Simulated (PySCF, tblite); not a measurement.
# C₃H₉AsSi₂: changes of charge, part 2 of 3

tblite 0.8.0 and PySCF 2.14.0. Atoms count from 0.

### 9 Geometry optimisation at B3LYP-D3(BJ)/def2-SVP

This step treats C3H9AsSi2+ (doublet), labelled `CC#C[SiH2][AsH+][SiH3]` (the label fixes atoms and charge, not where charge and spin sit).

What the job is given:

```
{"job": {"xc": "B3LYP", "basis": "def2-SVP", "d3": "d3bj", "grid": 1, "kind": "geom"}, "charge": 1, "multiplicity": 2}
C      2.807385    -1.346602    -0.522420
C      1.862355    -0.272194    -0.497385
C      1.061348     0.638768    -0.484811
Si    -0.053796     2.090896    -0.498126
As    -1.699949     1.340657     1.184361
Si    -2.401173    -0.951329     1.202150
H      3.094570    -1.562655    -1.551332
H      2.373303    -2.243764    -0.081434
H      3.697564    -1.068663     0.041528
H      0.522898     3.328792     0.024570
H     -0.856295     2.207012    -1.722723
H     -2.915881     1.850127     0.473586
H     -3.566033    -1.027686     2.079309
H     -1.236589    -1.688485     1.694106
H     -2.708385    -1.259483    -0.200559
```

The log of the run:

```text
step   0  E = -2933.81992746  max force = 0.034513
step   1  E = -2933.82571048  max force = 0.005046
step   2  E = -2933.82609852  max force = 0.008753
step   3  E = -2933.82495847  max force = 0.010650
step   4  E = -2933.82690934  max force = 0.002582
step   5  E = -2933.82667440  max force = 0.005543
step   6  E = -2933.82720154  max force = 0.001605
step   7  E = -2933.82721120  max force = 0.001816
step   8  E = -2933.82728883  max force = 0.000841
step   9  E = -2933.82733563  max force = 0.000267
step  10  E = -2933.82738249  max force = 0.000380
step  11  E = -2933.82743787  max force = 0.000364
step  12  E = -2933.82751137  max force = 0.000333
step  13  E = -2933.82760250  max force = 0.000331
step  14  E = -2933.82770558  max force = 0.000607
step  15  E = -2933.82786186  max force = 0.000945
step  16  E = -2933.82816974  max force = 0.000717
step  17  E = -2933.82823048  max force = 0.000330
step  18  E = -2933.82842278  max force = 0.001717
step  19  E = -2933.82852478  max force = 0.001603
step  20  E = -2933.82910181  max force = 0.004110
step  21  E = -2933.82925891  max force = 0.002913
step  22  E = -2933.82948324  max force = 0.001290
step  23  E = -2933.82951225  max force = 0.001209
step  24  E = -2933.82947929  max force = 0.000932
step  25  E = -2933.82955243  max force = 0.000649
step  26  E = -2933.82956655  max force = 0.000544
step  27  E = -2933.82957535  max force = 0.000333
optimisation converged
```

Run time: 16 min. Hardware: 1 thread of Arm Neoverse N1, shared host; peak memory 0.74 GiB.

Along the way: (the energy doesn't fall at every step)

| step | energy from step 0 (eV) | largest force component (eV/Å) |
| --- | --- | --- |
| 0 | 0.0000 | 1.7747 |
| 1 | -0.1574 | 0.2595 |
| 2 | -0.1679 | 0.4501 |
| 3 | -0.1369 | 0.5476 |
| 4 | -0.1900 | 0.1328 |
| 5 | -0.1836 | 0.2850 |
| 6 | -0.1979 | 0.0825 |
| 7 | -0.1982 | 0.0934 |
| 8 | -0.2003 | 0.0432 |
| 9 | -0.2016 | 0.0137 |
| 10 | -0.2029 | 0.0195 |
| 11 | -0.2044 | 0.0187 |
| 12 | -0.2064 | 0.0171 |
| 13 | -0.2088 | 0.0170 |
| 14 | -0.2117 | 0.0312 |
| 15 | -0.2159 | 0.0486 |
| 16 | -0.2243 | 0.0369 |
| 17 | -0.2259 | 0.0170 |
| 18 | -0.2312 | 0.0883 |
| 19 | -0.2339 | 0.0824 |
| 20 | -0.2496 | 0.2113 |
| 21 | -0.2539 | 0.1498 |
| 22 | -0.2600 | 0.0663 |
| 23 | -0.2608 | 0.0622 |
| 24 | -0.2599 | 0.0479 |
| 25 | -0.2619 | 0.0334 |
| 26 | -0.2623 | 0.0280 |
| 27 | -0.2625 | 0.0171 |

Close pairs (by a distance rule), those that changed most:

| bond | before (Å) | after (Å) | change (Å) |
| --- | --- | --- | --- |
| Si3–As4 | 2.471 | 2.423 | -0.048 |
| C2–Si3 | 1.831 | 1.798 | -0.033 |
| Si5–H12 | 1.460 | 1.481 | +0.021 |
| As4–H11 | 1.498 | 1.516 | +0.018 |
| Si5–H13 | 1.463 | 1.481 | +0.018 |
| Si3–H9 | 1.462 | 1.478 | +0.016 |
| C1–C2 | 1.213 | 1.228 | +0.015 |
| C0–C1 | 1.431 | 1.446 | +0.015 |

The next job starts from the end point, and lists it.

| at the end point | value |
| --- | --- |
| point group (found at 0.08 Å tolerance) | C1 |
| rotational constants (GHz, main isotopes) | 1.680, 0.959, 0.670 |
| ⟨S²⟩ | 0.755 |

### 10 Single point (C3H9AsSi2): B3LYP-D3(BJ)/ma-def2-SVP

Geometry: B3LYP-D3(BJ)/def2-SVP, that of another charge or spin state.

What the job is given:

```
{"job": {"kind": "sp", "xc": "B3LYP", "basis": "ma-def2-SVP", "d3": "d3bj", "grid": 2}, "charge": 0, "multiplicity": 1}
C      1.877350    -1.987663    -0.591378
C      1.422203    -0.615681    -0.556135
C      1.055061     0.556513    -0.537402
Si     0.433566     2.242847    -0.492950
As    -1.832011     1.527256    -0.018621
Si    -1.960612    -0.172285     1.685829
H      2.504764    -2.160908    -1.481561
H      1.018451    -2.678493    -0.646102
H      2.465143    -2.232239     0.307874
H      0.853276     3.038765     0.679601
H      0.405168     2.960264    -1.784649
H     -2.325991     0.864211    -1.288976
H     -3.392515    -0.223722     2.060188
H     -1.073394     0.339470     2.755793
H     -1.471807    -1.418552     1.048149
```

The log of the run:

```text
coarse grid: 57944 points
cycle   1  E = -2934.0482580927  dE = -5.061e-01  |g| = 4.328e-01  |ddm| = 7.201e+00
cycle   2  E = -2934.0269134947  dE =  2.134e-02  |g| = 4.921e-01  |ddm| = 2.302e+00
cycle   3  E = -2934.0918434191  dE = -6.493e-02  |g| = 1.979e-01  |ddm| = 1.055e+00
cycle   4  E = -2934.1010852249  dE = -9.242e-03  |g| = 5.131e-02  |ddm| = 2.449e-01
cycle   5  E = -2934.1017912257  dE = -7.060e-04  |g| = 1.218e-02  |ddm| = 1.407e-01
cycle   6  E = -2934.1018196748  dE = -2.845e-05  |g| = 1.735e-03  |ddm| = 3.724e-02
cycle   7  E = -2934.1018204827  dE = -8.079e-07  |g| = 5.742e-04  |ddm| = 4.457e-03
final grid: 118904 points
cycle   8  E = -2934.1017905937  dE = -1.718e-08  |g| = 6.669e-04  |ddm| = 1.019e-02
cycle   9  E = -2934.1017905182  dE =  7.547e-08  |g| = 8.545e-04  |ddm| = 2.704e-03
cycle  10  E = -2934.1017906926  dE = -1.744e-07  |g| = 1.926e-04  |ddm| = 1.400e-03
cycle  11  E = -2934.1017907022  dE = -9.557e-09  |g| = 1.730e-05  |ddm| = 2.117e-04
converged SCF energy = -2934.1017907022
```

Wall time 21 s (1 thread of Arm Neoverse N1, shared host); peak memory 0.77 GiB.

### 11 Single point (C3H9AsSi2+ (doublet), CC#C[SiH2][AsH+][SiH3]): B3LYP-D3(BJ)/ma-def2-SVP

Geometry: B3LYP-D3(BJ)/def2-SVP.

The job, as its differences from that of step 10:

```diff
@@ -1,2 +1,2 @@
-{"job": {"kind": "sp", "xc": "B3LYP", "basis": "ma-def2-SVP", "d3": "d3bj", "grid": 2}, "charge": 0, "multiplicity": 1}
+{"job": {"kind": "sp", "xc": "B3LYP", "basis": "ma-def2-SVP", "d3": "d3bj", "grid": 2}, "charge": 1, "multiplicity": 2}
 C      1.877350    -1.987663    -0.591378
```

The log of the run:

```text
final grid: 118904 points
cycle   1  E = -2933.7665947215  dE =  2.835e-02  |g| = 3.000e-01  |ddm| = 1.210e+00
cycle   2  E = -2933.6609643779  dE =  1.056e-01  |g| = 5.313e-01  |ddm| = 1.484e+00
cycle   3  E = -2933.8266419139  dE = -1.657e-01  |g| = 1.111e-01  |ddm| = 9.197e-01
cycle   4  E = -2933.8322442521  dE = -5.602e-03  |g| = 5.226e-02  |ddm| = 2.027e-01
cycle   5  E = -2933.8337429939  dE = -1.499e-03  |g| = 1.279e-02  |ddm| = 9.315e-02
cycle   6  E = -2933.8338490512  dE = -1.061e-04  |g| = 4.003e-03  |ddm| = 3.024e-02
cycle   7  E = -2933.8338632056  dE = -1.415e-05  |g| = 2.135e-03  |ddm| = 1.323e-02
cycle   8  E = -2933.8338680368  dE = -4.831e-06  |g| = 4.210e-04  |ddm| = 7.865e-03
cycle   9  E = -2933.8338682760  dE = -2.393e-07  |g| = 1.701e-04  |ddm| = 1.806e-03
cycle  10  E = -2933.8338683453  dE = -6.924e-08  |g| = 9.819e-05  |ddm| = 8.060e-04
cycle  11  E = -2933.8338683668  dE = -2.153e-08  |g| = 4.715e-05  |ddm| = 4.689e-04
cycle  12  E = -2933.8338683723  dE = -5.517e-09  |g| = 1.966e-05  |ddm| = 3.118e-04
converged SCF energy = -2933.8338683723
```

Run time: 59 s. Hardware: 1 thread of Arm Neoverse N1, shared host; peak memory 0.77 GiB.

### 12 Single point (C3H9AsSi2): B3LYP-D3(BJ)/ma-def2-SVP in acetonitrile

Geometry: B3LYP-D3(BJ)/def2-SVP.

What the job is given:

```
{"job": {"kind": "sp", "xc": "B3LYP", "basis": "ma-def2-SVP", "d3": "d3bj", "grid": 2, "solvent": "acetonitrile"}, "charge": 0, "multiplicity": 1}
C      2.728360    -1.405041    -0.420127
C      1.765164    -0.314236    -0.435150
C      0.957844     0.600284    -0.454082
Si    -0.321134     1.901132    -0.402569
As    -1.580383     1.521706     1.589110
Si    -2.115130    -0.719018     0.962407
H      3.042310    -1.670742    -1.443028
H      2.297233    -2.306390     0.046047
H      3.631007    -1.128786     0.149384
H      0.310627     3.249868    -0.343309
H     -1.172036     1.818659    -1.623959
H     -2.870996     2.082207     0.983805
H     -3.360835    -1.119803     1.679896
H     -0.997269    -1.600544     1.401517
H     -2.324613    -0.889884    -0.505298
```

The log of the run:

```text
final grid: 118904 points
cycle   1  E = -2934.1355313405  dE = -3.411e-04  |g| = 2.394e-02  |ddm| = 3.406e-01
cycle   2  E = -2934.1350681177  dE =  4.632e-04  |g| = 4.864e-02  |ddm| = 9.819e-02
cycle   3  E = -2934.1356934766  dE = -6.254e-04  |g| = 5.950e-03  |ddm| = 5.365e-02
cycle   4  E = -2934.1357038506  dE = -1.037e-05  |g| = 8.164e-04  |ddm| = 1.368e-02
cycle   5  E = -2934.1357040519  dE = -2.012e-07  |g| = 2.875e-04  |ddm| = 2.696e-03
cycle   6  E = -2934.1357040762  dE = -2.434e-08  |g| = 8.238e-05  |ddm| = 1.014e-03
cycle   7  E = -2934.1357040781  dE = -1.904e-09  |g| = 1.804e-05  |ddm| = 2.608e-04
converged SCF energy = -2934.1357040781
```

Run time: 20 s. Hardware: 1 thread of Arm Neoverse N1, shared host; peak memory 0.79 GiB.

### 13 Single point (C3H9AsSi2+ (doublet), CC#C[SiH2][AsH+][SiH3]): B3LYP-D3(BJ)/ma-def2-SVP in acetonitrile

Geometry: B3LYP-D3(BJ)/def2-SVP.

What the job is given:

```
{"job": {"kind": "sp", "xc": "B3LYP", "basis": "ma-def2-SVP", "d3": "d3bj", "grid": 2, "solvent": "acetonitrile"}, "charge": 1, "multiplicity": 2}
C      1.877350    -1.987663    -0.591378
C      1.422203    -0.615681    -0.556135
C      1.055061     0.556513    -0.537402
Si     0.433566     2.242847    -0.492950
As    -1.832011     1.527256    -0.018621
Si    -1.960612    -0.172285     1.685829
H      2.504764    -2.160908    -1.481561
H      1.018451    -2.678493    -0.646102
H      2.465143    -2.232239     0.307874
H      0.853276     3.038765     0.679601
H      0.405168     2.960264    -1.784649
H     -2.325991     0.864211    -1.288976
H     -3.392515    -0.223722     2.060188
H     -1.073394     0.339470     2.755793
H     -1.471807    -1.418552     1.048149
```

The log of the run:

```text
final grid: 118904 points
cycle   1  E = -2933.9084684422  dE = -7.957e-04  |g| = 2.058e-02  |ddm| = 2.827e-01
cycle   2  E = -2933.9082370906  dE =  2.314e-04  |g| = 2.995e-02  |ddm| = 1.007e-01
cycle   3  E = -2933.9087693042  dE = -5.322e-04  |g| = 6.460e-03  |ddm| = 5.199e-02
cycle   4  E = -2933.9087899512  dE = -2.065e-05  |g| = 2.884e-03  |ddm| = 1.035e-02
cycle   5  E = -2933.9087944397  dE = -4.489e-06  |g| = 7.881e-04  |ddm| = 4.145e-03
cycle   6  E = -2933.9087955538  dE = -1.114e-06  |g| = 3.578e-04  |ddm| = 3.930e-03
cycle   7  E = -2933.9087957151  dE = -1.613e-07  |g| = 1.031e-04  |ddm| = 1.214e-03
cycle   8  E = -2933.9087957394  dE = -2.431e-08  |g| = 4.199e-05  |ddm| = 5.102e-04
cycle   9  E = -2933.9087957454  dE = -6.019e-09  |g| = 1.879e-05  |ddm| = 2.600e-04
converged SCF energy = -2933.9087957454
```

It took 37 s on 1 thread of Arm Neoverse N1, shared host; peak memory 0.8 GiB.

### 14 Single point (C₃H₉AsSi₂− (doublet)): B3LYP-D3(BJ)/ma-def2-SVP

Geometry: B3LYP-D3(BJ)/def2-SVP, that of another charge or spin state.

What the job is given:

```
{"job": {"kind": "sp", "xc": "B3LYP", "basis": "ma-def2-SVP", "d3": "d3bj", "grid": 2}, "charge": -1, "multiplicity": 2}
C      2.728360    -1.405041    -0.420127
C      1.765164    -0.314236    -0.435150
C      0.957844     0.600284    -0.454082
Si    -0.321134     1.901132    -0.402569
As    -1.580383     1.521706     1.589110
Si    -2.115130    -0.719018     0.962407
H      3.042310    -1.670742    -1.443028
H      2.297233    -2.306390     0.046047
H      3.631007    -1.128786     0.149384
H      0.310627     3.249868    -0.343309
H     -1.172036     1.818659    -1.623959
H     -2.870996     2.082207     0.983805
H     -3.360835    -1.119803     1.679896
H     -0.997269    -1.600544     1.401517
H     -2.324613    -0.889884    -0.505298
```

The log of the run:

```text
final grid: 118904 points
cycle   1  E = -2934.0443796549  dE =  4.365e-02  |g| = 2.654e-01  |ddm| = 2.575e+02
cycle   2  E = -2933.8864023984  dE =  1.580e-01  |g| = 5.374e-01  |ddm| = 2.572e+02
cycle   3  E = -2934.0914861643  dE = -2.051e-01  |g| = 1.367e-01  |ddm| = 4.193e+00
cycle   4  E = -2934.1022257364  dE = -1.074e-02  |g| = 5.241e-02  |ddm| = 4.690e+00
cycle   5  E = -2934.1052706045  dE = -3.045e-03  |g| = 2.648e-02  |ddm| = 1.458e+01
cycle   6  E = -2934.1060550687  dE = -7.845e-04  |g| = 7.672e-03  |ddm| = 1.396e+01
cycle   7  E = -2934.1066298290  dE = -5.748e-04  |g| = 1.008e-02  |ddm| = 2.743e+01
cycle   8  E = -2934.1070205619  dE = -3.907e-04  |g| = 1.097e-02  |ddm| = 1.772e+01
cycle   9  E = -2934.1073941242  dE = -3.736e-04  |g| = 1.224e-02  |ddm| = 1.753e+01
cycle  10  E = -2934.1075678105  dE = -1.737e-04  |g| = 1.142e-02  |ddm| = 4.822e+00
cycle  11  E = -2934.1068691485  dE =  6.987e-04  |g| = 1.091e-02  |ddm| = 2.529e+01
cycle  12  E = -2934.1063159558  dE =  5.532e-04  |g| = 8.714e-03  |ddm| = 2.161e+01
cycle  13  E = -2934.1062568178  dE =  5.914e-05  |g| = 5.972e-03  |ddm| = 2.373e+00
cycle  14  E = -2934.1059205960  dE =  3.362e-04  |g| = 7.533e-03  |ddm| = 1.394e+01
cycle  15  E = -2934.1057103010  dE =  2.103e-04  |g| = 7.381e-03  |ddm| = 1.625e+01
cycle  16  E = -2934.1057093101  dE =  9.909e-07  |g| = 6.968e-03  |ddm| = 7.152e+00
cycle  17  E = -2934.1057622147  dE = -5.290e-05  |g| = 5.173e-03  |ddm| = 3.653e+00
cycle  18  E = -2934.1058316015  dE = -6.939e-05  |g| = 2.622e-03  |ddm| = 5.260e+00
cycle  19  E = -2934.1058110355  dE =  2.057e-05  |g| = 2.184e-03  |ddm| = 1.346e+00
cycle  20  E = -2934.1057877673  dE =  2.327e-05  |g| = 1.768e-03  |ddm| = 5.593e+00
cycle  21  E = -2934.1057951851  dE = -7.418e-06  |g| = 5.873e-04  |ddm| = 1.376e+00
cycle  22  E = -2934.1058015774  dE = -6.392e-06  |g| = 3.926e-04  |ddm| = 1.054e+00
cycle  23  E = -2934.1058054776  dE = -3.900e-06  |g| = 3.836e-04  |ddm| = 7.111e-01
cycle  24  E = -2934.1058093202  dE = -3.843e-06  |g| = 3.130e-04  |ddm| = 8.909e-01
cycle  25  E = -2934.1058138573  dE = -4.537e-06  |g| = 2.838e-04  |ddm| = 8.721e-01
cycle  26  E = -2934.1058172082  dE = -3.351e-06  |g| = 2.921e-04  |ddm| = 7.791e-01
cycle  27  E = -2934.1058186783  dE = -1.470e-06  |g| = 2.369e-04  |ddm| = 6.276e-01
cycle  28  E = -2934.1058220528  dE = -3.375e-06  |g| = 2.303e-04  |ddm| = 1.412e+00
cycle  29  E = -2934.1058234439  dE = -1.391e-06  |g| = 2.415e-04  |ddm| = 6.531e-01
cycle  30  E = -2934.1058251989  dE = -1.755e-06  |g| = 2.504e-04  |ddm| = 7.308e-01
cycle  31  E = -2934.1058233186  dE =  1.880e-06  |g| = 2.387e-04  |ddm| = 9.006e-01
cycle  32  E = -2934.1058240957  dE = -7.771e-07  |g| = 1.840e-04  |ddm| = 3.818e-01
cycle  33  E = -2934.1058254292  dE = -1.333e-06  |g| = 1.533e-04  |ddm| = 8.943e-01
cycle  34  E = -2934.1058256653  dE = -2.361e-07  |g| = 8.588e-05  |ddm| = 8.267e-01
cycle  35  E = -2934.1058255960  dE =  6.930e-08  |g| = 7.714e-05  |ddm| = 2.386e-01
cycle  36  E = -2934.1058255191  dE =  7.690e-08  |g| = 6.869e-05  |ddm| = 1.010e-01
cycle  37  E = -2934.1058253651  dE =  1.540e-07  |g| = 6.298e-05  |ddm| = 1.229e-01
cycle  38  E = -2934.1058255080  dE = -1.429e-07  |g| = 5.042e-05  |ddm| = 3.028e-01
cycle  39  E = -2934.1058255294  dE = -2.138e-08  |g| = 2.301e-05  |ddm| = 3.201e-01
cycle  40  E = -2934.1058255391  dE = -9.717e-09  |g| = 2.125e-05  |ddm| = 1.073e-01
converged SCF energy = -2934.1058255391
```

Run time: 2.2 min. Hardware: 1 thread of Arm Neoverse N1, shared host; peak memory 0.73 GiB.

### 15 Optimising the geometry with GFN2-xTB

This step treats C3H9AsSi2− (doublet), labelled `CC#C[SiH2].[SiH3][AsH-]` (the label fixes atoms and charge, not where charge and spin sit).

What the job is given:

```
{"job": {"kind": "relax", "xc": "GFN2-xTB", "basis": "xTB"}, "charge": -1, "multiplicity": 2}
C      2.744600    -1.411200    -0.425400
C      1.754400    -0.305600    -0.458200
C      0.975300     0.592700    -0.450900
Si    -0.323600     1.915800    -0.423200
As    -1.583600     1.517900     1.600400
Si    -2.126100    -0.720700     0.953600
H      3.042700    -1.664900    -1.454000
H      2.308700    -2.297400     0.051100
H      3.640000    -1.135600     0.148200
H      0.301300     3.247200    -0.338000
H     -1.179000     1.814700    -1.630800
H     -2.879400     2.075500     0.983700
H     -3.372000    -1.117500     1.696500
H     -0.989800    -1.602500     1.392600
H     -2.332100    -0.873000    -0.504800
```

The log of the run:

```text
step      E/eV     max force
  0    -459.43274    4.324
  1    -459.30466    6.884
  2    -459.61821    1.376
  3    -459.70585    1.165
  4    -459.78105    1.951
  5    -459.81982    0.774
  6    -459.87558    1.035
  7    -459.90957    1.340
  8    -459.94100    0.833
  9    -459.96801    0.534
 10    -460.00015    0.775
 11    -460.03335    0.919
 12    -460.06496    0.583
 13    -460.08972    0.450
 14    -460.11710    0.528
 15    -460.14340    0.732
 16    -460.16242    0.473
 17    -460.17221    0.224
 18    -460.17892    0.429
 19    -460.18678    0.603
 20    -460.19612    0.482
 21    -460.20391    0.293
 22    -460.20939    0.220
 23    -460.21436    0.388
 24    -460.21958    0.405
 25    -460.22432    0.262
 26    -460.22737    0.116
 27    -460.22892    0.091
 28    -460.22999    0.136
 29    -460.23130    0.127
 30    -460.23310    0.115
 31    -460.23557    0.128
 32    -460.23872    0.205
 33    -460.24218    0.251
 34    -460.24537    0.206
 35    -460.24795    0.126
 36    -460.25010    0.112
 37    -460.25211    0.138
 38    -460.25399    0.127
 39    -460.25569    0.107
 40    -460.25708    0.095
 41    -460.25809    0.092
 42    -460.25892    0.091
 43    -460.25977    0.095
 44    -460.26074    0.090
 45    -460.26192    0.110
 46    -460.26294    0.118
 47    -460.26391    0.076
 48    -460.26473    0.072
 49    -460.26553    0.101
 50    -460.26636    0.136
 51    -460.26716    0.105
 52    -460.26775    0.061
 53    -460.26815    0.055
 54    -460.26853    0.080
 55    -460.26895    0.080
 56    -460.26937    0.070
 57    -460.26970    0.055
 58    -460.26995    0.056
 59    -460.27017    0.048
 60    -460.27037    0.049
 61    -460.27057    0.049
 62    -460.27082    0.055
 63    -460.27117    0.093
 64    -460.27166    0.081
 65    -460.27231    0.066
 66    -460.27304    0.075
 67    -460.27376    0.099
 68    -460.27453    0.111
 69    -460.27539    0.089
 70    -460.27623    0.091
 71    -460.27733    0.139
 72    -460.27890    0.217
 73    -460.28099    0.196
 74    -460.28300    0.108
 75    -460.28419    0.108
 76    -460.28490    0.154
 77    -460.28542    0.073
 78    -460.28583    0.049
 79    -460.28602    0.043
 80    -460.28622    0.045
 81    -460.28640    0.034
 82    -460.28661    0.045
 83    -460.28680    0.046
 84    -460.28698    0.034
 85    -460.28714    0.031
 86    -460.28724    0.018
 87    -460.28730    0.016
 88    -460.28734    0.016
 89    -460.28737    0.016
 90    -460.28742    0.013
 91    -460.28747    0.016
 92    -460.28751    0.015
 93    -460.28753    0.009
```

Step by step: (not every step is listed) (the energy doesn't fall at every step)

| step | energy from step 0 (eV) | largest force (eV/Å) |
| --- | --- | --- |
| 0 | 0.0000 | 4.3238 |
| 1 | 0.1281 | 6.8838 |
| 2 | -0.1855 | 1.3762 |
| 3 | -0.2731 | 1.1646 |
| 4 | -0.3483 | 1.9506 |
| 5 | -0.3871 | 0.7741 |
| 6 | -0.4428 | 1.0350 |
| 7 | -0.4768 | 1.3400 |
| 8 | -0.5083 | 0.8330 |
| 16 | -0.7297 | 0.4727 |
| 24 | -0.7868 | 0.4048 |
| 32 | -0.8060 | 0.2053 |
| 40 | -0.8243 | 0.0947 |
| 48 | -0.8320 | 0.0715 |
| 56 | -0.8366 | 0.0696 |
| 64 | -0.8389 | 0.0807 |
| 72 | -0.8462 | 0.2172 |
| 80 | -0.8535 | 0.0449 |
| 88 | -0.8546 | 0.0156 |
| 89 | -0.8546 | 0.0157 |
| 90 | -0.8547 | 0.0128 |
| 91 | -0.8547 | 0.0161 |
| 92 | -0.8548 | 0.0148 |
| 93 | -0.8548 | 0.0088 |

Close pairs (by a distance rule), those that changed most:

| bond | before (Å) | after (Å) | change (Å) |
| --- | --- | --- | --- |
| Si3–As4 | 2.417 | 2.888 | +0.471 |
| As4–Si5 | 2.392 | 2.231 | -0.161 |
| Si3–H9 | 1.473 | 1.514 | +0.041 |
| C0–C1 | 1.485 | 1.457 | -0.028 |
| C1–C2 | 1.189 | 1.207 | +0.018 |
| Si5–H13 | 1.504 | 1.487 | -0.017 |
| Si3–H10 | 1.483 | 1.498 | +0.014 |
| As4–H11 | 1.540 | 1.528 | -0.011 |

The end geometry stands in the next job.

### 16 Vibrational analysis with GFN2-xTB

What the job is given:

```
{"job": {"kind": "ir", "xc": "GFN2-xTB", "basis": "xTB"}, "charge": -1, "multiplicity": 2}
C      2.699683    -1.327518    -0.431789
C      1.804924    -0.178968    -0.477732
C      1.079566     0.782688    -0.549433
Si    -0.150729     2.160436    -0.394484
As    -1.575458     1.216631     1.933356
Si    -2.180036    -0.738824     1.044629
H      3.017809    -1.613956    -1.438785
H      2.190025    -2.178785     0.025862
H      3.590288    -1.096597     0.159506
H      0.550995     3.233114    -1.200713
H     -1.226314     1.788032    -1.367734
H     -2.727410     1.988766     1.290900
H     -3.630161    -1.085447     1.172486
H     -1.511712    -1.854920     1.764567
H     -1.950148    -1.059261    -0.389817
```

The log of the run:

```text
mode    cm-1     km/mol
  1      16.8      0.73
  2      25.7      0.95
  3      36.1      0.01
  4      76.4      0.46
  5      94.6      0.67
  6     106.0      0.11
  7     138.8      0.78
  8     179.2      4.71
  9     275.0      0.38
 10     294.7      1.25
 11     304.8      5.94
 12     442.6     41.86
 13     463.8     20.66
 14     466.2     29.67
 15     514.7     16.78
 16     539.7      4.57
 17     576.6     45.88
 18     620.1    297.21
 19     688.4     60.76
 20     833.7    157.93
 21     864.3    759.40
 22     890.7    169.27
 23     909.9    412.52
 24    1020.9      4.15
 25    1025.1      2.57
 26    1069.4     15.41
 27    1385.1     13.15
 28    1481.7      0.44
 29    1483.0      0.86
 30    1658.4    817.82
 31    1731.6    972.63
 32    1883.4    563.91
 33    1891.4    472.77
 34    1970.5    797.89
 35    2007.1    449.92
 36    2281.8     15.15
 37    2931.2     84.68
 38    2945.2    103.92
 39    2965.5     73.34
ZPE 233.812  H(298)-E 268.513  G(298)-E 130.427 kJ/mol  S 463.14 J/(mol K)
```

The strongest bands and the atoms that carry them (share of the mass-weighted mode):

| cm⁻¹ | km/mol | atoms |
| --- | --- | --- |
| 864 | 759.4 | H13 42 %, H12 25 %, H14 21 % |
| 910 | 412.5 | H12 38 %, H14 34 %, H10 13 %, H9 11 % |
| 1658 | 817.8 | H11 98 % |
| 1732 | 972.6 | H9 93 % |
| 1883 | 563.9 | H10 77 % |
| 1891 | 472.8 | H12 75 %, H10 13 % |
| 1970 | 797.9 | H13 46 %, H14 45 % |
| 2007 | 449.9 | H13 50 %, H14 39 % |

(Continued in part 3 of 3.)
